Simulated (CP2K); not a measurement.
# GeAsH5S (SMILES S[AsH][GeH3]) at PM3

What is the vertical singlet–triplet gap of GeAsH5S at PM3? 

Program for the calculation: CP2K 2026.2.

2 further runs of the same task are left out: 1 that didn't finish, 1 set aside as unsound or not needed.

### 1 Starting point

The species is GeAsH5S (8 atoms), meant as a singlet with charge 0. SMILES: `S[AsH][GeH3]`. The shape comes from GFN2-xTB, which is rough for such elements, and wasn't checked as a minimum. This is one conformer, not always the lowest.

Bond lengths: S1–As2 2.227 Å, As2–Ge3 2.404 Å, S1–H4 1.331 Å, As2–H5 1.503 Å, Ge3–H6 1.504 Å, Ge3–H7 1.505 Å, Ge3–H8 1.505 Å. Angles: S1–As2–Ge3 96.6°, S1–As2–H5 94.2°, Ge3–As2–H5 91.2°, As2–S1–H4 94.7°, As2–Ge3–H6 114.9°, As2–Ge3–H7 114.8°, As2–Ge3–H8 111.8°, H6–Ge3–H7 105.6°, H6–Ge3–H8 104.3°, H7–Ge3–H8 104.4°.

### 2 Energy and gradient at PM3

qs.inp reads:

```
&GLOBAL
    PROJECT_NAME qs
    RUN_TYPE ENERGY_FORCE
    PRINT_LEVEL MEDIUM
&END GLOBAL

&FORCE_EVAL
    METHOD Quickstep
    &DFT
        CHARGE 0
        MULTIPLICITY 1
        # Quickstep
        &QS
            METHOD PM3
            EPS_DEFAULT 1.0E-10
            &SE
                &COULOMB
                    CUTOFF [angstrom] 50
                    RC_RANGE [angstrom] 0
                &END COULOMB
                &EXCHANGE
                    CUTOFF [angstrom] 50
                    RC_RANGE [angstrom] 0
                &END EXCHANGE
            &END SE
        &END QS
        # no periodic images
        &POISSON
            PERIODIC NONE
            POISSON_SOLVER ANALYTIC
        &END POISSON
        # self-consistent field
        &SCF
            SCF_GUESS ATOMIC
            EPS_SCF 1.0E-06
            MAX_SCF 40
            &OT ON
                MINIMIZER DIIS
                PRECONDITIONER FULL_ALL
            &END OT
            &OUTER_SCF
                EPS_SCF 1.0E-06
                MAX_SCF 5
            &END OUTER_SCF
        &END SCF
        &PRINT
            &MOMENTS
                PERIODIC F
                REFERENCE COM
                MAX_MOMENT 1
            &END MOMENTS
            &MO_CUBES
                NLUMO 5
                NHOMO -1
                WRITE_CUBE F
            &END MO_CUBES
            &HIRSHFELD OFF
            &END HIRSHFELD
        &END PRINT
    &END DFT
    # atoms, cell and kinds
    &SUBSYS
        &CELL
            ABC [angstrom] 20.3 19.7 19.8
            PERIODIC NONE
        &END CELL
        &COORD
            S      8.606195    11.365655     9.065040
            As    10.595385    10.529165     8.514480
            Ge    10.922495     9.247725    10.521680
            H      7.978675    10.864495     8.003950
            H     11.364545    11.685175     9.089680
            H     10.576295     9.967185    11.796050
            H     12.321325     8.729325    10.718220
            H     10.059135     8.014825    10.544100
        &END COORD
    &END SUBSYS
    # extra output
    &PRINT
        &FORCES ON
        &END FORCES
    &END PRINT
&END FORCE_EVAL
```

Launch:

```
$ OMP_NUM_THREADS=1 cp2k.psmp qs.inp > qs.out
```

The program printed:

```text
CP2K| version string:                                       CP2K version 2026.2
[...]
 GLOBAL| Method name                                                        CP2K
[...]
 GLOBAL| Run type                                                   ENERGY_FORCE
[...]
                             - Atoms:                                          8
[...]
                             - Spherical basis functions:                     17
[...]
 Number of electrons:                                                         20
[...]
     1 OT DIIS     0.15E+00    0.0     0.53975343       -14.3604695420 -1.44E+01
[...]
    15 OT DIIS     0.15E+00    0.0     0.00000098       -17.4725870033 -2.85E-10
  *** SCF run converged in    15 steps ***
  Core-core repulsion energy [eV]:                            743.47032747137985
  Core Hamiltonian energy [eV]:                              -697.11493349705222
  Two-electron integral energy [eV]:                        -1043.61733177444398
  Electronic energy [eV]:                                   -1218.92359938427421
  Total energy [eV]:                                         -475.45327191289442
  Atomic reference energy [eV]:                               476.66102880375877
  Heat of formation [kcal/mol]:                                27.85153775775547
[...]
 SE_DIPOLE| Moment [Debye]         -1.18231670       0.70061616       1.02664435
 SE_DIPOLE| Derivative [a.u.]       0.00000000       0.00000000       0.00000000
 *** WARNING in qs_scf_post_se.F:140 :: Printing of MO cube files not ***
 *** implemented for Semi-Empirical method.                           ***
 ENERGY| Total FORCE_EVAL ( QS ) energy [hartree]            -17.472587003308366
 FORCES| Atomic forces [hartree/bohr]
 FORCES|   Atom     x               y               z               |f|
 FORCES|      1 -1.22783836E-02  2.12039172E-03 -5.07273792E-03   1.34531570E-02
 FORCES|      2  6.03516978E-03 -9.78436618E-03  3.70747386E-03   1.20790090E-02
 FORCES|      3  1.10197924E-03 -5.83958388E-03  4.28778449E-03   7.32804162E-03
 FORCES|      4  4.87454502E-05  2.05523047E-03  4.03778523E-03   4.53101070E-03
 FORCES|      5  5.65976688E-03  5.64721045E-03  8.54720181E-04   8.04080180E-03
 FORCES|      6 -1.82682347E-04  3.16940151E-03 -1.02752909E-03   3.33680908E-03
 FORCES|      7  1.32294164E-03  2.44241901E-03 -3.40879578E-03   4.39721206E-03
 FORCES|      8 -1.70753708E-03  1.89296893E-04 -3.37870097E-03   3.79040057E-03
 FORCES| Sum     1.24900090E-16  2.11636264E-16  3.29597460E-17
 FORCES| Total atomic force                                       2.47944118E-16
[...]
```

Run time: 1.9 s. Hardware: 1 thread of Intel Xeon Platinum 8259CL at 2.50GHz (Skylake/Cascade Lake), shared host; peak memory 0.19 GiB.

### 3 The triplet

calc.inp reads:

```
&GLOBAL
 PROJECT calc
 RUN_TYPE ENERGY_FORCE
 PRINT_LEVEL MEDIUM
&END

&FORCE_EVAL
 METHOD Quickstep
 &DFT
  CHARGE 0
  MULTIPLICITY 3
  LSD T
  &QS
   METHOD PM3
   EPS_DEFAULT 1.0E-10
   &SE
    &COULOMB
     CUTOFF [angstrom] 50
     RC_RANGE [angstrom] 0
    &END
    &EXCHANGE
     CUTOFF [angstrom] 50
     RC_RANGE [angstrom] 0
    &END
   &END
  &END
  &POISSON
   PERIODIC NONE
   POISSON_SOLVER ANALYTIC
  &END
  &SCF
   SCF_GUESS ATOMIC
   EPS_SCF 1.0E-06
   MAX_SCF 100
   &DIAGONALIZATION
    ALGORITHM STANDARD
   &END
   &MIXING
    METHOD DIRECT_P_MIXING
    ALPHA 0.4
   &END
  &END
  &PRINT
   &MOMENTS
    PERIODIC F
    REFERENCE COM
    MAX_MOMENT 1
   &END
   &MO ON
    ENERGIES T
    OCCUPATION_NUMBERS T
    NDIGITS 6
    &EACH
     QS_SCF 0
    &END
    ADD_LAST NUMERIC
   &END
   &HIRSHFELD OFF
   &END
  &END
 &END
 &SUBSYS
  &CELL
   ABC [angstrom] 20.3 19.7 19.8
   PERIODIC NONE
  &END
  &COORD
   S      8.606195    11.365655     9.065040
   As    10.595385    10.529165     8.514480
   Ge    10.922495     9.247725    10.521680
   H      7.978675    10.864495     8.003950
   H     11.364545    11.685175     9.089680
   H     10.576295     9.967185    11.796050
   H     12.321325     8.729325    10.718220
   H     10.059135     8.014825    10.544100
  &END
 &END
 &PRINT
  &FORCES ON
  &END
 &END
&END
```

Launch:

```
$ OMP_NUM_THREADS=1 cp2k.psmp calc.inp > calc.out
```

The program printed:

```text
CP2K| version string:                                       CP2K version 2026.2
[...]
 GLOBAL| Method name                                                        CP2K
[...]
 GLOBAL| Run type                                                   ENERGY_FORCE
[...]
                             - Atoms:                                          8
[...]
                             - Spherical basis functions:                     17
[...]
 Number of electrons:                                                         11
[...]
     1 P_Mix/Diag. 0.40E+00    0.0     0.42382126       -14.2185201749 -1.42E+01
[...]
    41 DIIS/Diag.  0.25E-06    0.0     0.00000059       -17.4308047110 -2.05E-12
  *** SCF run converged in    41 steps ***
  Core-core repulsion energy [eV]:                            743.47032747137985
  Core Hamiltonian energy [eV]:                              -689.21633391629439
  Two-electron integral energy [eV]:                        -1057.14062294952760
  Electronic energy [eV]:                                   -1217.78664539105830
  Total energy [eV]:                                         -474.31631791967834
  Atomic reference energy [eV]:                               476.66102880375877
  Heat of formation [kcal/mol]:                                54.07032177829190
[...]
 SE_DIPOLE| Moment [Debye]          2.34149192      -0.96331882       0.75648689
 SE_DIPOLE| Derivative [a.u.]       0.00000000       0.00000000       0.00000000
 ENERGY| Total FORCE_EVAL ( QS ) energy [hartree]            -17.430804711000373
 FORCES| Atomic forces [hartree/bohr]
 FORCES|   Atom     x               y               z               |f|
 FORCES|      1 -2.13961740E-03 -4.37274182E-03 -1.16915836E-02   1.26645948E-02
 FORCES|      2  1.80871890E-04 -6.08896373E-03  1.83266931E-03   6.36135762E-03
 FORCES|      3 -1.98127183E-03 -6.31639975E-03  7.93306658E-03   1.03322742E-02
 FORCES|      4 -4.23418641E-03  2.53796098E-03  8.25855750E-03   9.62150469E-03
 FORCES|      5  8.44187953E-03  6.98243485E-03  3.96999731E-03   1.16524935E-02
 FORCES|      6 -1.16950446E-04  3.20099649E-03 -1.55003009E-03   3.55846163E-03
 FORCES|      7  1.30651237E-03  3.24522813E-03 -4.69360147E-03   5.85391963E-03
 FORCES|      8 -1.45723772E-03  8.11484847E-04 -4.05907552E-03   4.38841014E-03
 FORCES| Sum    -1.17961196E-16 -1.87350135E-16  3.29597460E-17
 FORCES| Total atomic force                                       2.23833112E-16
[...]
```

Wall time 1.2 s (1 thread of Intel Xeon Platinum 8259CL at 2.50GHz (Skylake/Cascade Lake), shared host); peak memory 0.18 GiB.

### 4 Results

Level: PM3.

| quantity | value |
| --- | --- |
| singlet: total energy | -17.47259 Eh |
| singlet: dipole moment | 1.72 D |
| singlet: heat of formation at this unrelaxed shape | 27.9 kcal/mol |
| singlet: largest force on an atom | 0.692 eV/Å |
| triplet: total energy | -17.43080 Eh |
| triplet: dipole moment | 2.64 D |
| triplet: HOMO energy (highest over α and β) | -8.26 eV |
| triplet: heat of formation at this unrelaxed shape | 54.1 kcal/mol |
| triplet: largest force on an atom | 0.651 eV/Å |
| vertical energy of the triplet above the singlet | 1.137 eV |

What this shows: At this shape the triplet lies 1.14 eV (110 kJ/mol) above the singlet. The largest force (singlet) is 0.69 eV/Å: the shape isn't a stationary point for this species at this level.
